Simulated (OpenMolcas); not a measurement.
# A workflow on C3H10Si (trimethylsilane), part 2 of 3

OpenMolcas 26.06. The steps go on from the part before.

**5. An energy scan at SC-NEVPT2(2,2)/ANO-R1 (sfX2C, RICD fitting, pt2 variant SC-NEVPT2) (run 4)**

Contents of step4.inp:

```
>>> COPY $CurrDir/step2.RasOrb $Project.RasOrb
>>> ForEach K in (1, 2, 3, 4, 5, 6, 7, 8, 9)

&gateway
 coord = $CurrDir/point$K.xyz
 basis = ANO-R1
 group = NoSym
 ricd

&seward

&rasscf
 fileorb = $Project.RasOrb
 spin = 1
 nactel = 2 0 0
 inactive = 20
 ras2 = 2
 orblisting = Nothing

&caspt2
 sc-nevpt2
 frozen = 8
>>> EndDo
```

On the command line:

```bash
$ export MOLCAS_MEM=1860
$ pymolcas step4.inp > step4.log
```

Standard output:

```text
--- Start Module: gateway ---

                                              &GATEWAY

                       available to each process: 1.9 GB of memory, 1 thread

++    Symmetry information:
      ---------------------

                    Character Table for C1

                             E
                    a        1  x, y, xy, Rz, z, xz, Ry, yz, Rx, I
--

++    Basis set information:
      ----------------------

      Basis set label: C.ANO-R...3S2P1D.

      Electronic valence basis set:
      ------------------
      Associated Effective Charge   6.000000 au
      Associated Actual Charge      6.000000 au
      Nuclear Model: Finite nucleus - Gaussian distribution
        Gaussian exponent, Xi/bohr**(-2):  6.80775E+08

      Shell  nPrim  nBasis  Cartesian Spherical Contaminant
         s      12       3        X
         p       7       2        X
         d       3       1                 X

      Basis set label: SI.ANO-R...4S3P1D.

      Electronic valence basis set:
      ------------------
      Associated Effective Charge  14.000000 au
      Associated Actual Charge     14.000000 au
      Nuclear Model: Finite nucleus - Gaussian distribution
        Gaussian exponent, Xi/bohr**(-2):  4.34677E+08

      Shell  nPrim  nBasis  Cartesian Spherical Contaminant
         s      16       4        X
         p      11       3        X
         d       7       1                 X

      Basis set label: C.ANO-R...3S2P1D.

      Electronic valence basis set:
      ------------------
      Associated Effective Charge   6.000000 au
      Associated Actual Charge      6.000000 au
      Nuclear Model: Finite nucleus - Gaussian distribution
        Gaussian exponent, Xi/bohr**(-2):  6.80775E+08

      Shell  nPrim  nBasis  Cartesian Spherical Contaminant
         s      12       3        X
         p       7       2        X
         d       3       1                 X

      Basis set label: H.ANO-R...2S1P.

      Electronic valence basis set:
      ------------------
      Associated Effective Charge   1.000000 au
      Associated Actual Charge      1.000000 au
      Nuclear Model: Finite nucleus - Gaussian distribution
        Gaussian exponent, Xi/bohr**(-2):  2.12482E+09

      Shell  nPrim  nBasis  Cartesian Spherical Contaminant
         s       7       2        X
         p       4       1        X
--

++    Molecular structure info:
      -------------------------

                    ************************************************
                    **** Cartesian Coordinates / bohr, angstrom ****
                    ************************************************

     Center  Label                x              y              z                     x              y              z
        1      C1              -2.004676       2.037374      -1.759889             -1.060829       1.078132      -0.931293
        2      SI2             -0.836826      -0.036033       0.861728             -0.442829      -0.019068       0.456007
        3      C3               2.145540       1.284318       2.239150              1.135371       0.679632       1.184907
[... 10 lines of this table left out ...]
       14      H14              0.355025      -4.568541       1.196399              0.187871      -2.417568       0.633107

                    ***************************************
                    *    InterNuclear Distances / bohr    *
                    ***************************************

               1 C1            2 SI2           3 C3            4 C4            5 H5            6 H6
    1 C1       0.000000
    2 SI2      3.540589        0.000000
    3 C3       5.812375        3.540498        0.000000
    4 C4       5.812366        3.540437        5.812412        0.000000
[... 9 lines of this table left out ...]
   14 H14      7.612223        4.698525        6.208804        2.065273        8.100323        9.235626

               7 H7            8 H8            9 H9           10 H10          11 H11          12 H12
    7 H7       0.000000
    8 H8       6.687035        0.000000
    9 H9       5.956314        6.687087        0.000000
   10 H10      8.133992        5.554099        3.339391        0.000000
   11 H11      6.803503        5.554089        3.339506        3.337996        0.000000
   12 H12      6.801044        5.554569        8.133283        8.099967        9.235478        0.000000
   13 H13      5.955120        6.687054        5.954851        6.801746        8.133013        3.339478
   14 H14      8.133147        5.553966        6.802987        5.897811        8.100170        3.337933

              13 H13          14 H14
   13 H13      0.000000
   14 H14      3.339415        0.000000

                    *******************************************
                    *    InterNuclear Distances / angstrom    *
                    *******************************************

               1 C1            2 SI2           3 C3            4 C4            5 H5            6 H6
    1 C1       0.000000
    2 SI2      1.873599        0.000000
    3 C3       3.075776        1.873551        0.000000
    4 C4       3.075772        1.873518        3.075796        0.000000
[... 9 lines of this table left out ...]
   14 H14      4.028215        2.486353        3.285557        1.092895        4.286506        4.887283

[... 156 lines left out ...]
                                         RASSCF iterations: Energy and convergence statistics
[... 22 lines left out ...]
      conf/sym  11     Coeff  Weight
[... 24 lines left out ...]
      Final state energy(ies):
[... 98 lines left out ...]
      Spin density orbitals for root   1 are written to the SPDORB.1 file
[... 93 lines left out ...]
      Reference energy:        -409.0850332209
[... 16 lines left out ...]
      Total energy:            -409.6264020180
[... 318 lines left out ...]
      Convergence after 11 iterations
[... 16 lines left out ...]
      Natural orbitals and occupation numbers for root  1
[... 23 lines left out ...]
::    RASSCF root number  1 Total energy:   -409.09528057
[... 107 lines left out ...]
 ###    WARNING: User changed nr of frozen orbitals.                         ###
[... 84 lines left out ...]
      Total energy:            -409.6361109098
[... 15 lines left out ...]
      Reference weight:           0.83598
[... 324 lines left out ...]
      Note: transformation to natural orbitals
[... 12 lines left out ...]
      *                                                    Final results                                                     *
[... 20 lines left out ...]
      Von Neumann Entropy (Root   1) =  0.09690
[... 150 lines left out ...]
      Imaginary shift                            0.00
[... 40 lines left out ...]
      Reference weight:           0.83565
[... 27 lines left out ...]
::    SC-NEVPT2 Root  1     Total energy:   -409.63104481
[... 313 lines left out ...]
      printout of CI-coefficients larger than  0.05 for root  1
[... 12 lines left out ...]
++    Final optimization conditions:
[... 51 lines left out ...]
      Dipole Moment (debye):
[... 134 lines left out ...]
 Compute H0 matrices for state    1
[... 29 lines left out ...]
  FINAL SC-NEVPT2 RESULT:
[... 244 lines left out ...]
      Nuclear repulsion energy =  173.02991234
[... 90 lines left out ...]
      energy=    -409.040036
[... 15 lines left out ...]
      RASSCF energy for state  1                   -409.04003581
[... 105 lines left out ...]
      Natural orbitals for root   1 are written to the RASORB.1 file
[... 92 lines left out ...]
  FINAL PC-NEVPT2 RESULT:
[... 15 lines left out ...]
      Reference energy:        -409.0400358125
[... 311 lines left out ...]
                                         RASSCF iterations: Energy and convergence statistics
[... 22 lines left out ...]
      conf/sym  11     Coeff  Weight
[... 24 lines left out ...]
      Final state energy(ies):
[... 96 lines left out ...]
      Spin density orbitals for root   1 are written to the SPDORB.1 file
[... 93 lines left out ...]
      Reference energy:        -409.0052024338
[... 16 lines left out ...]
      Total energy:            -409.5425745848
[... 318 lines left out ...]
      Convergence after  9 iterations
[... 16 lines left out ...]
      Natural orbitals and occupation numbers for root  1
[... 23 lines left out ...]
::    RASSCF root number  1 Total energy:   -408.97646805
[... 105 lines left out ...]
 ###    WARNING: User changed nr of frozen orbitals.                         ###
[... 84 lines left out ...]
      Total energy:            -409.5130258032
[... 15 lines left out ...]
      Reference weight:           0.83428
[... 324 lines left out ...]
      Note: transformation to natural orbitals
[... 12 lines left out ...]
      *                                                    Final results                                                     *
[... 20 lines left out ...]
      Von Neumann Entropy (Root   1) =  0.87511
[... 150 lines left out ...]
      Imaginary shift                            0.00
[... 40 lines left out ...]
      Reference weight:           0.83450
[... 27 lines left out ...]
::    SC-NEVPT2 Root  1     Total energy:   -409.49399992
[... 313 lines left out ...]
      printout of CI-coefficients larger than  0.05 for root  1
[... 12 lines left out ...]
++    Final optimization conditions:
[... 51 lines left out ...]
      Dipole Moment (debye):
[... 11 lines left out ...]
      LoProp population analysis for root number:  1
      -----------------------------------------------

++    LoProp analysis:
      ----------------

++    Static properties:
      ------------------

      LoProp Charges per center

                   C1       SI2      C3       C4       H5       H6       H7       H8       H9       H10
      Nuclear      6.0000  14.0000   6.0000   6.0000   1.0000   1.0000   1.0000   1.0000   1.0000   1.0000
      Electronic  -6.9521 -13.2486  -6.9521  -6.9521  -0.7621  -0.7621  -0.7702  -1.0117  -0.7702  -0.7621

      Total       -0.9521   0.7514  -0.9521  -0.9521   0.2379   0.2379   0.2298  -0.0117   0.2298   0.2379

                   H11      H12      H13      H14
      Nuclear      1.0000   1.0000   1.0000   1.0000
      Electronic  -0.7621  -0.7621  -0.7702  -0.7621

      Total        0.2379   0.2379   0.2298   0.2379
--

      Natural Bond Order analysis for root number:  1

++    Natural Bond Order analysis
      ---------------------------
      Based on LoProp computed density
      -------------------------------------------------------------------------------------
      Atom A       Atom B       Bond Order
      -------------------------------------------------------------------------------------
      NBO located      0.997 non-bonded electrons on atom C1
      NBO located      0.998 non-bonded electrons on atom SI2
      NBO located      1.000 non-bonded electrons on atom SI2
      NBO located      0.999 non-bonded electrons on atom SI2
      NBO located      1.000 non-bonded electrons on atom SI2
      NBO located      1.000 non-bonded electrons on atom SI2
      NBO located      0.997 non-bonded electrons on atom C3
      NBO located      0.997 non-bonded electrons on atom C4
      The remaining   17.295 electrons are to be considered as diffuse
--

--

      Average orbitals are written to the RASORB file
      Natural orbitals for root   1 are written to the RASORB.1 file
      Spin density orbitals for root   1 are written to the SPDORB.1 file

--- Stop Module: rasscf /rc=_RC_ALL_IS_WELL_ ---
--- Module rasscf spent 5 seconds ---

--- Start Module: caspt2 ---

                                              &CASPT2

                       available to each process: 1.9 GB of memory, 1 thread

 ###############################################################################
 ###    WARNING: User changed nr of frozen orbitals.                         ###
 ###############################################################################

++    Wave function specifications:
      -----------------------------

      Number of closed shell electrons          24
      Number of electrons in active shells       2
      Max number of holes in RAS1 space          0
      Max number of electrons in RAS3 space      0
      Number of inactive orbitals               12
      Number of active orbitals                  2
      Number of secondary orbitals              88
      Spin quantum number                      0.0
      State symmetry                             1
      Number of CSFs                             3
      Number of CASSCF root(s) available         1
      NEVPT2 state passed to geometry opt.       1
      A file JOBMIX will be created
      This is a CASSCF or RASSCF reference function
--

++    Orbital specifications:
      -----------------------

      Symmetry species                           1
                                                 a
      Frozen orbitals                            8
      Inactive orbitals                         12
      Active orbitals                            2
      Secondary orbitals                        88
      Deleted orbitals                           0
      Number of basis functions                110
--

++    NEVPT2 specifications:
      ----------------------

      Type of calculation                        SS-NEVPT2
      Internal contraction for energies          partially and strongly contracted
                                                 (PC-NEVPT2 and SC-NEVPT2)
      Denominator threshold for SC-NEVPT2        1.00E-09
      Fock operator                              state-specific
      0th-order Hamiltonian                      DYALL
      IPEA shift                                 0.00
      Real shift                                 0.00
      Imaginary shift                            0.00
      The input orbitals will be transformed to quasi-canonical
--

--------------------------------------------------------------------------------
 Estimated memory requirements:
  POLY3 :                   250070
  RHS:                      902512
  SIGMA :                   860896
  PRPCTL:                        0
 Available workspace:    232481112

++ NEVPT2 computation for group   1

********************************************************************************
 Multi-State initialization phase begins for group   1
--------------------------------------------------------------------------------
********************************************************************************
 Compute H0 matrices for state    1
--------------------------------------------------------------------------------
--------------------------------------------------------------------------------
 H0 matrices have been computed.

********************************************************************************
  NEVPT2 EQUATION SOLUTION
--------------------------------------------------------------------------------

  Total nr of NEVPT2 parameters:
   Before reduction:      794420
   After  reduction:      777714

 Variance of |WF0>:       1.6560889098
-----------------------------------------------------------------------------------------------------------------------------

  FINAL PC-NEVPT2 RESULT:

      Reference energy:        -408.9522914718
      E2 (Non-variational):      -0.5345633813
      E2 (Variational):          -0.5345633813
      Total energy:            -409.4868548530
      Residual norm:              0.0000000000
      Reference weight:           0.83493

      Contributions to the PC-NEVPT2 correlation energy
      Active & Virtual Only:         -0.0000709725
      One Inactive Excited:          -0.0222528157
      Two Inactive Excited:          -0.5122395930

  FINAL SC-NEVPT2 RESULT:

      Reference energy:        -408.9522914718
      E2 (Non-variational):      -0.5345544499
      E2 (Variational):          -0.5345544499
      Total energy:            -409.4868459217
      Residual norm:              0.0000000000
      Reference weight:           0.83495

      Contributions to the SC-NEVPT2 correlation energy
      Active & Virtual only:         -0.0000710127
      One Inactive Excited:          -0.0222445510
      Two Inactive Excited:          -0.5122388863

   (Skip denominator check etc. with SC-NEVPT2 wavefunction)

   (Skipping property calculation,
    use PROP keyword to activate)
--

  Total SC-NEVPT2 energies:
::    SC-NEVPT2 Root  1     Total energy:   -409.48684592

  A NEW JOBIPH FILE NAMED 'JOBMIX' IS PREPARED.
********************************************************************************
--- Stop Module: caspt2 /rc=_RC_ALL_IS_WELL_ ---
--- Module caspt2 spent 1 second ---

>>> END FOREACH

.##################.
.# Happy landing! #.
.##################.

    Timing: Wall=139.86 User=125.78 System=7.06
```

Wall time 2.3 min (1 thread of Intel Xeon Platinum 8259CL at 2.50GHz (Skylake/Cascade Lake), shared host); peak memory 0.091 GiB.

The scan, from its lowest point:

| H8–Si2 (Å) | energy (kJ/mol) |
| --- | --- |
| 1.345 | 25.4 |
| 1.494 | 0.0 |
| 1.644 | 13.3 |
| 1.868 | 65.8 |
| 2.167 | 151.4 |
| 2.540 | 245.5 |
| 2.989 | 323.2 |
| 3.587 | 373.1 |
| 4.483 | 391.9 |

[end of part 2 of 3]
